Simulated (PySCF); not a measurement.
# n,2,2-trimethylpropan-1-amine (C6H15N): a tour of settings, part 2 of 2

PySCF 2.14.0. Atoms count from 0. Earlier steps stand in the parts before.

## (5) NMR shieldings: PW91/pcSseg-1

What the job is given:

```
{"job": {"kind": "nmr", "xc": "PW91", "basis": "pcSseg-1", "pop": true}, "charge": 0, "multiplicity": 1}
C      2.934277    -0.109927     0.028969
N      1.557600    -0.552782    -0.002457
C      0.611910     0.545292     0.068169
C     -0.847267     0.078048    -0.068940
C     -1.749342     1.315133    -0.096202
C     -1.007404    -0.708167    -1.370265
C     -1.247367    -0.804805     1.116554
H      3.184698     0.488999     0.919403
H      3.126815     0.499674    -0.854827
H      3.588176    -0.979985    -0.000850
H      1.394156    -1.189298     0.772022
H      0.719545     1.127886     1.002570
H      0.843775     1.218695    -0.763492
H     -1.650474     1.885032     0.825577
H     -1.487233     1.963684    -0.929274
H     -2.790972     1.022362    -0.205985
H     -0.804042    -0.070842    -2.227070
H     -0.306171    -1.537303    -1.389629
H     -2.019549    -1.095795    -1.459199
H     -2.310578    -1.030880     1.072113
H     -1.046547    -0.298926     2.059172
H     -0.704415    -1.746708     1.102007
```

With the program's defaults for keys left out, this is: GIAO PW91/pcSseg-1 NMR shielding, non-relativistic, gas phase.

What it wrote:

```text
coarse grid: 16880 points
cycle   1  E = -292.0293887817  dE =  3.259e-01  |g| = 7.330e-01  |ddm| = 3.909e+00
cycle   2  E = -291.7909081879  dE =  2.385e-01  |g| = 1.189e+00  |ddm| = 2.212e+00
cycle   3  E = -292.1744391800  dE = -3.835e-01  |g| = 1.217e-01  |ddm| = 1.580e+00
cycle   4  E = -292.1772979262  dE = -2.859e-03  |g| = 4.765e-02  |ddm| = 1.576e-01
cycle   5  E = -292.1777661320  dE = -4.682e-04  |g| = 8.036e-03  |ddm| = 4.429e-02
cycle   6  E = -292.1777751567  dE = -9.025e-06  |g| = 4.705e-03  |ddm| = 1.243e-02
cycle   7  E = -292.1777800544  dE = -4.898e-06  |g| = 5.975e-04  |ddm| = 4.884e-03
final grid: 158824 points
cycle   8  E = -292.2412549844  dE = -9.150e-05  |g| = 1.490e-02  |ddm| = 6.141e-02
cycle   9  E = -292.2411684241  dE =  8.656e-05  |g| = 2.340e-02  |ddm| = 3.641e-02
cycle  10  E = -292.2413118298  dE = -1.434e-04  |g| = 1.739e-03  |ddm| = 2.483e-02
cycle  11  E = -292.2413124517  dE = -6.220e-07  |g| = 5.466e-04  |ddm| = 2.268e-03
cycle  12  E = -292.2413125145  dE = -6.274e-08  |g| = 6.967e-05  |ddm| = 4.615e-04
cycle  13  E = -292.2413125149  dE = -4.252e-10  |g| = 5.278e-05  |ddm| = 1.150e-04
cycle  14  E = -292.2413125155  dE = -6.261e-10  |g| = 4.655e-06  |ddm| = 5.542e-05
converged SCF energy = -292.2413125155

GIAO shielding tensors (ppm)
atom      isotropic    diamagn.    paramagn.     s11        s22        s33       span
  0 C      139.545     243.122    -103.577    112.266    125.459    180.910     68.644
  1 N      210.613     320.306    -109.693    183.159    196.022    252.659     69.500
  2 C      109.176     249.395    -140.219     84.893    103.637    138.998     54.104
  3 C      145.282     245.192     -99.910    140.605    144.178    151.062     10.457
  4 C      148.874     247.183     -98.308    127.644    134.745    184.235     56.592
  5 C      152.254     247.409     -95.154    132.756    142.312    181.695     48.939
  6 C      153.007     248.618     -95.612    131.499    143.898    183.623     52.124
  7 H       28.918      28.357       0.561     24.553     26.531     35.670     11.117
  8 H       29.186      29.037       0.149     25.016     27.267     35.274     10.258
  9 H       28.586      27.672       0.913     24.134     26.283     35.340     11.206
 10 H       31.804      35.725      -3.921     21.492     35.308     38.612     17.120
 11 H       28.969      34.146      -5.177     25.774     29.061     32.071      6.297
 12 H       29.436      34.547      -5.111     25.874     30.516     31.918      6.045
 13 H       30.631      31.346      -0.716     27.269     28.168     36.454      9.185
 14 H       30.810      31.343      -0.533     27.208     28.315     36.906      9.698
 15 H       30.657      30.994      -0.337     27.313     28.136     36.523      9.210
 16 H       31.025      31.825      -0.800     27.797     28.003     37.276      9.479
 17 H       29.491      31.810      -2.319     24.556     29.746     34.170      9.614
 18 H       31.001      31.586      -0.585     27.547     28.922     36.532      8.985
 19 H       30.776      31.691      -0.915     27.338     28.519     36.470      9.132
 20 H       31.011      32.302      -1.291     27.592     28.206     37.236      9.644
 21 H       30.585      32.792      -2.207     26.490     29.455     35.810      9.320
```

Wall time 40 s (1 thread of Arm Neoverse V2, shared host); peak memory 0.86 GiB.

Key values: δ C2 72.3, C0 41.9, C3 36.2, C4 30.1, H7 2.76, H11 2.45 ppm (means over like atoms).

## (6) Shielding tensors: HF/pcSseg-1

The job, as its differences from that of step 5:

```diff
@@ -1,2 +1,2 @@
-{"job": {"kind": "nmr", "xc": "PW91", "basis": "pcSseg-1", "pop": true}, "charge": 0, "multiplicity": 1}
+{"job": {"kind": "nmr", "xc": "HF", "basis": "pcSseg-1", "pop": true, "scf": {"damp": 0.9, "max_cycle": 75}}, "charge": 0, "multiplicity": 1}
 C      2.934277    -0.109927     0.028969
```

Method: GIAO HF/pcSseg-1 NMR shielding, non-relativistic, gas phase.

What it wrote:

```text
damping 0.90 in the first 6 cycles
final grid: 158824 points
cycle   1  E = -290.2549660780  dE =  1.314e+00  |g| = 4.676e-01  |ddm| = 3.750e+00
cycle   2  E = -290.2679619878  dE = -1.300e-02  |g| = 4.250e-01  |ddm| = 5.667e-02
cycle   3  E = -290.2785127233  dE = -1.055e-02  |g| = 3.874e-01  |ddm| = 4.986e-02
cycle   4  E = -290.2871570469  dE = -8.644e-03  |g| = 3.538e-01  |ddm| = 4.429e-02
cycle   5  E = -290.2942916317  dE = -7.135e-03  |g| = 3.238e-01  |ddm| = 3.963e-02
cycle   6  E = -290.3295409984  dE = -3.525e-02  |g| = 8.611e-02  |ddm| = 3.262e-01
cycle   7  E = -290.3320436894  dE = -2.503e-03  |g| = 2.705e-02  |ddm| = 1.021e-01
cycle   8  E = -290.3322813890  dE = -2.377e-04  |g| = 1.160e-02  |ddm| = 3.592e-02
cycle   9  E = -290.3323205361  dE = -3.915e-05  |g| = 1.590e-03  |ddm| = 1.434e-02
cycle  10  E = -290.3323214826  dE = -9.465e-07  |g| = 5.541e-04  |ddm| = 2.325e-03
cycle  11  E = -290.3323216841  dE = -2.015e-07  |g| = 1.513e-04  |ddm| = 1.567e-03
cycle  12  E = -290.3323216996  dE = -1.554e-08  |g| = 4.489e-05  |ddm| = 4.328e-04
cycle  13  E = -290.3323217009  dE = -1.312e-09  |g| = 1.248e-05  |ddm| = 1.343e-04
cycle  14  E = -290.3323217010  dE = -7.481e-11  |g| = 3.867e-06  |ddm| = 2.744e-05
converged SCF energy = -290.3323217010

GIAO shielding tensors (ppm)
atom      isotropic    diamagn.    paramagn.     s11        s22        s33       span
  0 C      156.057     239.756     -83.700    135.074    143.179    189.917     54.843
  1 N      238.687     322.105     -83.418    210.952    225.180    279.928     68.976
  2 C      132.221     246.642    -114.421    111.040    126.501    159.122     48.081
  3 C      165.992     241.717     -75.725    161.431    164.530    172.015     10.585
  4 C      163.611     245.919     -82.307    146.012    151.826    192.996     46.984
  5 C      166.698     246.379     -79.681    150.343    158.649    191.101     40.758
  6 C      166.741     247.504     -80.763    148.876    159.040    192.307     43.431
  7 H       29.871      28.491       1.379     25.136     27.600     36.876     11.739
  8 H       29.827      28.881       0.946     25.151     27.792     36.537     11.386
  9 H       29.346      27.851       1.495     24.298     26.769     36.970     12.672
 10 H       32.424      36.051      -3.627     21.585     34.866     40.821     19.236
 11 H       30.056      34.343      -4.286     25.696     30.541     33.933      8.237
 12 H       30.284      34.563      -4.279     25.786     31.295     33.771      7.985
 13 H       31.286      31.448      -0.162     27.161     28.758     37.940     10.779
 14 H       31.374      31.404      -0.030     27.090     28.833     38.199     11.108
 15 H       31.233      31.485      -0.252     27.136     28.526     38.037     10.901
 16 H       31.534      31.942      -0.409     27.702     28.431     38.469     10.767
 17 H       30.201      31.557      -1.356     24.824     30.186     35.593     10.769
 18 H       31.543      32.082      -0.539     27.333     29.114     38.181     10.848
 19 H       31.321      32.210      -0.888     27.119     28.830     38.014     10.895
 20 H       31.537      32.365      -0.828     27.619     28.616     38.375     10.756
 21 H       31.202      32.747      -1.545     26.623     30.009     36.975     10.352
```

Wall time 15 s (1 thread of Arm Neoverse V2, shared host); peak memory 1.1 GiB.

Despite heavy damping, the SCF converged in 14 cycles.

Key values: δ C2 61.2, C0 37.3, C4 27.7, C3 27.4, H7 2.47, H11 1.98 ppm (means over like atoms).

## (7) Side by side: NMR shifts

Shifts (ppm) of some atoms, chosen among heavy atoms and hydrogens apart, means over like atoms, with basis size and wall time:

```csv
run,C2,C0,C3,C4,H11,H10,N1,functions,time
PBE0/cc-pVDZ,67.2,39.0,35.6,29.2,2.36,-0.29,43.0,173,35 s
PW91/6-311G**,71.8,41.2,37.9,29.6,2.55,0.03,61.6,216,44 s
PW91/pcSseg-1,72.3,41.9,36.2,30.1,2.45,-0.15,56.3,194,40 s
HF/pcSseg-1,61.2,37.3,27.4,27.7,1.98,-0.27,28.9,194,15 s
```

## (8) Results

The summary covers parts 1 to 2.

| quantity | value |
| --- | --- |
| lowest singlet (PBE0/def2-SVPD) | 5.86 eV (211 nm), f = 0.005 |
| brightest single state of those computed | state 11, 8.44 eV, f = 0.098 |
| lowest triplet | 5.65 eV |
| 13C shifts against TMS (PBE0/cc-pVDZ, means over atoms taken as alike) | 67.2, 39.0, 35.6, 29.2 ppm |
| 1H shifts against TMS (PBE0/cc-pVDZ, means over atoms taken as alike) | 2.54, 2.36, 0.92, -0.29 ppm |
| 15N shifts against NH3 (PBE0/cc-pVDZ) | 43.0 ppm |
| range of the shift of N1 | 28.9 to 61.6 ppm |

In words: Single values in the summary come from the first sound run of each kind (PBE0/def2-SVPD; PBE0/cc-pVDZ), which need not be the best level. The lowest singlet, at 5.86 eV, is HOMO→LUMO 0.88, HOMO→LUMO+1 0.10 and is weak; of the 12 states computed, the strongest absorption comes from states 10 to 11 together at 8.44 eV (the last state computed absorbs too, and its partners may lie past the list). The lowest triplet lies 0.21 eV below the lowest singlet. At PBE0/def2-SVPD, states above −ε(HOMO) (6.39 eV) lie where TDDFT describes them poorly and they hang on the basis; the brightest is among them. Across the 4 runs the shift of N1 moves most, between 28.9 (HF/pcSseg-1) and 61.6 ppm (PW91/6-311G**).
